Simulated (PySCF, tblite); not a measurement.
# C₃H₇FGeSe: geometry, infrared bands and NMR shifts

Wanted: the infrared bands and NMR shifts of C₃H₇FGeSe (`F[CH2][GeH]1[CH2][Se][CH2]1`), by calculation.

Computed with tblite 0.8.0 and PySCF 2.14.0, with density-fitted response routines of our own, on a single molecule in the gas phase. Atoms are numbered from 0 throughout.

## Step 1: The starting structure

13 atoms, charge 0, multiplicity 1; geometry from: force field or distance geometry start.

Bonds of the start (Å): F0–C1 1.38, C1–Ge2 1.93, Ge2–C3 1.94, C3–Se4 1.97, Se4–C5 1.96, C5–Ge2 1.93, C1–H6 1.11, C1–H7 1.12, Ge2–H8 1.55, C3–H9 1.11, C3–H10 1.10, C5–H11 1.11, C5–H12 1.10.

## Step 2: Optimising the geometry with GFN2-xTB

What the job is given:

```
{"job": {"kind": "relax", "xc": "GFN2-xTB", "basis": "xTB"}, "charge": 0, "multiplicity": 1}
F      2.415900     1.302200    -0.608100
C      1.857500     0.110600    -0.200300
Ge    -0.003800     0.033100    -0.694200
C     -1.108300     1.158100     0.431500
Se    -2.071400    -0.250900     1.415500
C     -0.965900    -1.360600     0.239700
H      2.406100    -0.731200    -0.673200
H      1.956000     0.027800     0.916500
H     -0.339100     0.133200    -2.206900
H     -0.488300     1.757600     1.131700
H     -1.805100     1.772600    -0.160800
H     -0.268900    -1.994800     0.833700
H     -1.589200    -1.957400    -0.442900
```

On the command line:

```bash
$ OMP_NUM_THREADS=1 python probes_run.py task.json out
```

The driver reads the jobs from task.json and runs them one after another.

The log of the run:

```text
step      E/eV     max force
  0    -537.54086    2.054
  1    -537.68928    0.749
  2    -537.75511    0.713
  3    -537.81632    0.717
  4    -537.90150    0.842
  5    -537.93352    0.604
  6    -537.94449    0.279
  7    -537.94963    0.234
  8    -537.95211    0.149
  9    -537.95337    0.095
 10    -537.95392    0.064
 11    -537.95429    0.060
 12    -537.95474    0.091
 13    -537.95534    0.112
 14    -537.95608    0.099
 15    -537.95685    0.074
 16    -537.95760    0.084
 17    -537.95835    0.072
 18    -537.95912    0.074
 19    -537.95989    0.071
 20    -537.96052    0.069
 21    -537.96103    0.050
 22    -537.96147    0.055
 23    -537.96182    0.048
 24    -537.96207    0.033
 25    -537.96225    0.029
 26    -537.96243    0.037
 27    -537.96266    0.046
 28    -537.96290    0.041
 29    -537.96310    0.040
 30    -537.96324    0.038
 31    -537.96336    0.032
 32    -537.96348    0.029
 33    -537.96359    0.032
 34    -537.96368    0.034
 35    -537.96376    0.027
 36    -537.96382    0.021
 37    -537.96387    0.023
 38    -537.96390    0.018
 39    -537.96392    0.012
 40    -537.96394    0.011
 41    -537.96395    0.008
```

Step by step: (not every step is listed)

| step | energy from step 0 (eV) | largest force (eV/Å) |
| --- | --- | --- |
| 0 | 0.0000 | 2.0539 |
| 1 | -0.1484 | 0.7492 |
| 2 | -0.2142 | 0.7132 |
| 3 | -0.2755 | 0.7168 |
| 4 | -0.3606 | 0.8424 |
| 5 | -0.3927 | 0.6041 |
| 6 | -0.4036 | 0.2792 |
| 7 | -0.4088 | 0.2342 |
| 8 | -0.4112 | 0.1493 |
| 10 | -0.4131 | 0.0643 |
| 12 | -0.4139 | 0.0915 |
| 14 | -0.4152 | 0.0989 |
| 16 | -0.4167 | 0.0841 |
| 18 | -0.4183 | 0.0737 |
| 20 | -0.4197 | 0.0689 |
| 22 | -0.4206 | 0.0550 |
| 24 | -0.4212 | 0.0335 |
| 26 | -0.4216 | 0.0368 |
| 28 | -0.4220 | 0.0412 |
| 30 | -0.4224 | 0.0378 |
| 32 | -0.4226 | 0.0288 |
| 34 | -0.4228 | 0.0335 |
| 36 | -0.4230 | 0.0214 |
| 37 | -0.4230 | 0.0226 |
| 38 | -0.4230 | 0.0184 |
| 39 | -0.4231 | 0.0116 |
| 40 | -0.4231 | 0.0108 |
| 41 | -0.4231 | 0.0084 |

Distances of close pairs at the start and the end, largest changes first:

| bond | before (Å) | after (Å) | change (Å) |
| --- | --- | --- | --- |
| Ge2–Se4 | 2.968 | 2.873 | -0.095 |
| C1–Ge2 | 1.927 | 2.002 | +0.075 |
| Ge2–C5 | 1.934 | 1.994 | +0.060 |
| Ge2–C3 | 1.937 | 1.991 | +0.054 |
| Ge2–H8 | 1.553 | 1.518 | -0.034 |
| C1–H7 | 1.124 | 1.093 | -0.031 |
| Se4–C5 | 1.959 | 1.989 | +0.030 |
| C5–H11 | 1.114 | 1.088 | -0.026 |

The end geometry stands in the next job.

## Step 3: Vibrational analysis with GFN2-xTB

What the job is given:

```
{"job": {"kind": "ir", "xc": "GFN2-xTB", "basis": "xTB"}, "charge": 0, "multiplicity": 1}
F      2.411124     1.297638    -0.672544
C      1.929375     0.096157    -0.203767
Ge    -0.018960     0.018926    -0.656697
C     -1.129231     1.259714     0.434907
Se    -2.026938    -0.242669     1.380983
C     -0.999103    -1.482988     0.214968
H      2.514330    -0.692721    -0.680649
H      2.104325     0.077598     0.874870
H     -0.232758     0.139507    -2.154892
H     -0.604105     1.895838     1.144607
H     -1.862543     1.856903    -0.102888
H     -0.413603    -2.171859     0.820658
H     -1.676300    -2.051557    -0.417283
```

The log of the run:

```text
mode    cm-1     km/mol
  1      22.9      3.08
  2      47.8      6.48
  3     100.9      1.91
  4     153.3      0.27
  5     210.8      1.66
  6     261.9      9.00
  7     507.7      4.05
  8     521.7     28.36
  9     543.4     95.06
 10     556.4     17.65
 11     569.9     12.21
 12     585.7     79.10
 13     632.7      9.58
 14     695.2     19.25
 15     710.1    110.11
 16     740.5     79.74
 17     936.5     19.32
 18     939.7      2.39
 19    1014.1     64.93
 20    1047.3      0.83
 21    1054.8      9.19
 22    1174.5     17.58
 23    1227.8      5.82
 24    1403.8      3.33
 25    1407.5      0.60
 26    1410.9      0.61
 27    1879.8    437.69
 28    2938.4     23.94
 29    2949.1     17.81
 30    2977.3     14.55
 31    2979.1     10.51
 32    2981.0     12.67
 33    2990.8     11.70
```

The strongest bands and the atoms that carry them (share of the mass-weighted mode):

| cm⁻¹ | km/mol | atoms |
| --- | --- | --- |
| 522 | 28.4 | C5 43 %, C1 17 %, C3 12 % |
| 543 | 95.1 | H8 24 %, C3 19 %, C1 17 %, Ge2 10 % |
| 586 | 79.1 | H8 29 %, C5 19 %, C1 19 % |
| 710 | 110.1 | H9 20 %, H10 20 %, C3 17 %, H11 10 % |
| 740 | 79.7 | H6 28 %, H7 27 %, C1 22 %, H8 19 % |
| 1014 | 64.9 | C1 52 %, F0 42 % |
| 1880 | 437.7 | H8 99 % |
| 2938 | 23.9 | H7 93 % |

## Step 4: Shielding tensors: PBE0/pcSseg-1

Same as in step 3 but for these lines:

```diff
@@ -1,2 +1,2 @@
-{"job": {"kind": "ir", "xc": "GFN2-xTB", "basis": "xTB"}, "charge": 0, "multiplicity": 1}
+{"job": {"kind": "nmr", "xc": "PBE0", "basis": "pcSseg-1"}, "charge": 0, "multiplicity": 1}
 F      2.411124     1.297638    -0.672544
```

With the program's defaults for keys left out, this is: GIAO PBE0/pcSseg-1 NMR shielding, non-relativistic, gas phase.

The log of the run:

```text
coarse grid: 52896 points
cycle   1  E = -4695.5252801940  dE = -1.220e+00  |g| = 1.161e+00  |ddm| = 3.513e+00
cycle   2  E = -4695.4719099292  dE =  5.337e-02  |g| = 1.156e+00  |ddm| = 1.083e+00
cycle   3  E = -4695.6116591510  dE = -1.397e-01  |g| = 2.069e-01  |ddm| = 7.555e-01
cycle   4  E = -4695.6180242333  dE = -6.365e-03  |g| = 6.308e-02  |ddm| = 1.527e-01
cycle   5  E = -4695.6186738479  dE = -6.496e-04  |g| = 1.396e-02  |ddm| = 4.742e-02
cycle   6  E = -4695.6187008181  dE = -2.697e-05  |g| = 2.564e-03  |ddm| = 1.070e-02
cycle   7  E = -4695.6187015594  dE = -7.413e-07  |g| = 1.327e-03  |ddm| = 3.183e-03
final grid: 108944 points
cycle   8  E = -4695.6186826412  dE =  6.893e-07  |g| = 2.132e-03  |ddm| = 3.289e-03
cycle   9  E = -4695.6186807160  dE =  1.925e-06  |g| = 3.440e-03  |ddm| = 5.017e-03
cycle  10  E = -4695.6186838150  dE = -3.099e-06  |g| = 1.365e-04  |ddm| = 3.133e-03
cycle  11  E = -4695.6186838179  dE = -2.877e-09  |g| = 2.396e-05  |ddm| = 1.024e-04
cycle  12  E = -4695.6186838180  dE = -1.110e-10  |g| = 3.960e-06  |ddm| = 1.869e-05
converged SCF energy = -4695.6186838180

GIAO shielding tensors (ppm)
atom      isotropic    diamagn.    paramagn.     s11        s22        s33       span
  0 F      469.857     471.586      -1.729    420.388    487.526    501.657     81.269
  1 C      104.184     245.747    -141.563     54.330     82.246    175.976    121.646
  2 Ge    1343.527    2752.642   -1409.116   1234.239   1359.021   1437.320    203.081
  3 C      167.597     249.861     -82.263    138.120    167.060    197.612     59.493
  4 Se    1512.838    2997.281   -1484.443    937.096   1248.308   2353.109   1416.013
  5 C      169.997     250.594     -80.598    139.087    170.772    200.131     61.044
  6 H       26.401      28.176      -1.775     22.125     27.253     29.827      7.702
  7 H       25.944      29.044      -3.100     21.201     27.247     29.385      8.184
  8 H       25.890      27.822      -1.932     19.807     21.166     36.696     16.888
  9 H       28.913      29.930      -1.017     24.642     26.064     36.033     11.391
 10 H       28.713      29.479      -0.766     23.720     26.422     35.998     12.278
 11 H       29.317      30.134      -0.817     25.074     26.248     36.630     11.556
 12 H       28.908      29.605      -0.697     23.849     26.447     36.428     12.579
```

Wall time 67 s (1 thread of Arm Neoverse N1, shared host); peak memory 0.77 GiB.

The references, computed at this level on geometries of the same kind, shield at (ppm): ¹H TMS 31.72, ¹³C TMS 186.9, ¹⁹F CFCl3 170.9, ⁷⁷Se Me2Se 1758, ⁷³Ge GeMe4 1331. Their shielding less the atom's gives the shift. The references are single molecules in the gas phase, so shifts against H2O, NH3, PH3, H3PO4 or CFCl3 are not on the usual liquid scales and can be off by tens of ppm. Atoms listed in one row are averaged.

| atoms | environment | σ (ppm) | δ (ppm) |
| --- | --- | --- | --- |
| C1 | sp3 CH2 bonded to F and Ge | 104.2 | 82.7 |
| C3, C5 | sp3 CH2 bonded to Ge and Se | 168.8 | 18.1 |
| H8 | hydrogen on a germanium bonded to 3 C, in a 4-membered ring | 25.89 | 5.83 |
| H6, H7 | hydrogen on an sp3 CH2 bonded to F and Ge | 26.17 | 5.54 |
| H10, H12 | hydrogen on an sp3 CH2 bonded to Ge and Se | 28.81 | 2.91 |
| H9, H11 | hydrogen on an sp3 CH2 bonded to Ge and Se | 29.12 | 2.60 |
| F0 | fluorine on an sp3 carbon | 469.9 | -298.9 |
| Ge2 | germanium bonded to 3 C, H, in a 4-membered ring | 1344 | -13 |
| Se4 | selenium bonded to 2 C, in a 4-membered ring | 1513 | 245 |

The run also stored atomic charges by several schemes (e):

| atoms | Mulliken | IAO | Hirshfeld | ESP fit |
| --- | --- | --- | --- | --- |
| F0 | -0.34 | -0.32 | -0.13 | -0.22 |
| C1 | -0.09 | -0.20 | -0.06 | 0.01 |
| Ge2 | 0.64 | 0.79 | 0.38 | 0.27 |
| C3, C5 | -0.51 | -0.63 | -0.18 | -0.33 |
| Se4 | -0.12 | 0.12 | 0.01 | -0.13 |

Mayer bond orders: F0–C1 0.84, C1–Ge2 0.93, Ge2–C3 0.90, C3–Se4 0.98, Se4–C5 0.99, C5–Ge2 0.88.

Ring of atoms Ge2, C3, Se4, C5: NICS(0) -1.6, NICS(1) 0.7, NICS(1)zz 10.7 ppm (means of both faces).

In rings of three or four atoms NICS is ruled by the nearby σ bonds, so it says little on aromaticity.

Orbitals, density, ELF and potential are computed afterwards from the orbital file.

Frontier orbitals at PBE0/pcSseg-1, with the share of their density that lies nearest to each atom:

| orbital | energy (eV) | lies on |
| --- | --- | --- |
| HOMO | -6.18 | Se4 82 % |
| LUMO | -0.65 | Se4 34 %; Ge2 14 %; C3, C5 about 10 % each |

ELF in a plane through or near 5 of the atoms.

Values, 10 rows by 14 columns:
```
0.00 0.00 0.00 0.00 0.00 0.00 0.00 0.00 0.00 0.00 0.00 0.00 0.00 0.00
0.00 0.00 0.00 0.00 0.00 0.00 0.00 0.00 0.02 0.02 0.00 0.00 0.00 0.00
0.00 0.00 0.00 0.00 0.00 0.00 0.02 0.12 0.35 0.73 0.13 0.00 0.00 0.00
0.00 0.00 0.18 0.62 0.67 0.01 0.14 0.55 0.30 0.84 0.10 0.08 0.02 0.00
0.00 0.01 0.63 0.72 0.75 0.30 0.34 0.56 0.74 0.55 0.73 0.87 0.65 0.04
0.00 0.00 0.01 0.31 0.30 0.91 0.17 0.22 0.43 0.47 0.73 0.86 0.64 0.01
0.00 0.00 0.58 1.00 0.99 0.30 0.31 0.76 0.23 0.57 0.23 0.13 0.06 0.00
0.00 0.00 0.02 0.67 0.67 0.01 0.04 0.25 0.53 0.83 0.68 0.01 0.00 0.00
0.00 0.00 0.00 0.00 0.00 0.00 0.00 0.02 0.04 0.05 0.03 0.00 0.00 0.00
0.00 0.00 0.00 0.00 0.00 0.00 0.00 0.00 0.00 0.00 0.00 0.00 0.00 0.00
```
The map spans 10.5 Å across and 9.3 Å up, centred on the molecule. Atoms in the plane (x, y in Å): F0 (-2.7, 0.9), C1 (-1.9, -0.2), C3 (1.0, 1.4), C5 (1.2, -1.3), H6 (-2.5, -1.1).

On the surface of density 0.002 e/bohr³ the electrostatic potential runs from -0.97 V near Se4 to 1.27 V near H6.

## Step 5: Summary of results

| quantity | value |
| --- | --- |
| strongest single infrared mode (GFN2-xTB) | 1880 cm⁻¹, 438 km/mol |
| zero-point energy (GFN2-xTB) | 54.6 kcal/mol |
| ¹³C shifts against TMS (PBE0/pcSseg-1, means over atoms taken as alike) | 82.7, 18.1 ppm |
| ¹H shifts against TMS (PBE0/pcSseg-1, means over atoms taken as alike) | 5.83, 5.54, 2.91, 2.60 ppm |
| ¹⁹F shifts against CFCl3 (PBE0/pcSseg-1) | -298.9 ppm |
| ⁷³Ge shifts against GeMe4 (PBE0/pcSseg-1) | -13 ppm |
| ⁷⁷Se shifts against Me2Se (PBE0/pcSseg-1) | 245 ppm |
| surface potential, least and greatest | -0.97 V and 1.27 V |

In words: Over 41 steps the energy fell by 0.423 eV; of the close pairs, Ge2–Se4 changed most, 2.968 to 2.873 Å. All 33 modes are real, so the xTB geometry is a minimum. The strongest single mode, at 1880 cm⁻¹, moves mainly H8. GFN2-xTB is a fitted tight-binding method: band positions and strengths are rough. Its intensities can rank the bands wrongly. The most deshielded carbon is C1 (sp3 CH2 bonded to F and Ge), at 82.7 ppm: deshielded by the electronegative neighbour. At PBE0/pcSseg-1: Shielding is most anisotropic at Se4 (span 1416 ppm, paramagnetic term -1484 ppm). By nearest atom (PBE0/pcSseg-1), the HOMO sits on Se4 82 % and the LUMO on Se4 34 %; Ge2 14 %. Spin-orbit coupling is left out, which matters for shieldings and couplings at and beside the heavy atoms.
